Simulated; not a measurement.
# Hf₂Cu: a line through an energy map

One line of a two-coordinate grid on Hf₂Cu (I4/mmm, No. 139; 3 atoms in the cell): lattice constant a (and b) is varied, at lattice constant c = 11.86 Å.

Program: an electronic-structure code. Level of theory: DFT PBE, scalar-relativistic, plane waves, PAW. These are calculated values, not measurements.

## Step 1: The structure to begin with

It takes space group I4/mmm (No. 139, tetragonal). Conventional cell: a = 3.181 Å, b = 3.181 Å, c = 11.187 Å, α = 90.00°, β = 90.00°, γ = 90.00°. Hf (site symmetry 4mm) has 4 Cu at 2.85 Å and 8 Hf at 3.07 to 3.18 Å as nearest neighbours. Around Cu (site symmetry 4/mmm) lie 8 Hf at 2.85 Å and 4 Cu at 3.18 Å.

As a file:

```
CELL_PARAMETERS angstrom
-1.59066 1.59066 5.59362
1.59066 -1.59066 5.59362
1.59066 1.59066 -5.59362
ATOMIC_POSITIONS crystal
Hf 0.34359 0.34359 0.00000
Hf 0.65641 0.65641 0.00000
Cu 0.00000 0.00000 0.00000
```

It is the result of an earlier relaxation at this level (volume 18.87 Å³/atom; gap on the mesh: none (metal)).

## Step 2: The scan

The energy is mapped over the lattice constants a and c of the conventional cell.

The axes are (1) lattice constant a (and b): 5 values from 2.959 to 3.404 Å; (2) lattice constant c: 5 values from 9.84 to 12.53 Å.

Nothing else is relaxed (fractional coordinates fixed). Energies count from the relaxed crystal. Points are written as (first, second).

## Step 3: Grid point (2.959 Å, 11.86 Å)

input.yaml

```yaml
crystal:
  lattice:
    - [-1.4793, 1.4793, 5.92925]
    - [1.4793, -1.4793, 5.92925]
    - [1.4793, 1.4793, -5.92925]
  atoms:
    - { symbol: Hf, position: [0.3435891437, 0.3435891437, 0.0] }
    - { symbol: Hf, position: [0.6564108563, 0.6564108563, 0.0] }
    - { symbol: Cu, position: [0.0, 0.0, 0.0] }
basis:
  ecutwfc: 520.0
kpoints:
  mp_grid: { grid: [18, 18, 18] }
hamiltonian:
  xc: pbe
scf:
  occupations: { method: cold, width: 0.2 }
output:
  forces: true
  stress: true
  eigenvalues: true
```

Run with:

```bash
$ dft run input.yaml --threads 2 --pin off --max-ram 4096MiB --backend cpu --events-out ev --progress --plain --runs-dir out
```

The session goes on with these runs: the other points of the line.

Q: Predict the outcome of this session. Wanted: for each run, lattice constant a; energy; slope; pressure; largest force on an atom.

As calculated:

| lattice constant a (and b) (Å) | step | energy (meV/atom) | slope (meV/atom per Å) | pressure (GPa) | largest force on an atom (eV/Å) |
| --- | --- | --- | --- | --- | --- |
| 2.959 | 3 | 109 | −1121 | 12.0 | 0.06 |
| 3.070 | 4 | 29 | −321 | 1.7 | 0.15 |
| 3.181 | 5 | 33 | 374 | −6.2 | 0.23 |
| 3.293 | 6 | 108 | 941 | −12.0 | 0.32 |
| 3.404 | 7 | 238 | 1379 | −16.0 | 0.40 |

Energies count from the relaxed crystal. Slopes come from the forces and the stress, not from differences of energies.

The lowest point of the line is at 3.070 Å, 29 meV/atom from the zero. Energies and slopes round the minimum, fitted together, put the minimum at 3.1190 Å, with a curvature of about 6300 meV/atom per Å². The highest point, at 3.404 Å, lies 209 meV/atom above the lowest. This is one cut through a surface in two coordinates; the map's lowest point lies off it. Spin-orbit coupling is left out, which matters for the bands of Hf.

Cost: 7 timed runs behind this (inputs of 3 atoms) took 29 s to 14 min of wall time each (median 35 s), on 2 threads of Arm Neoverse V2. Among them: PBE single point (5 runs), 29 to 41 s each; PBE cell relaxation, 2.8 min. Each time covers all that its run computed. The hosts were shared, so the times are rough. The program was a development build.
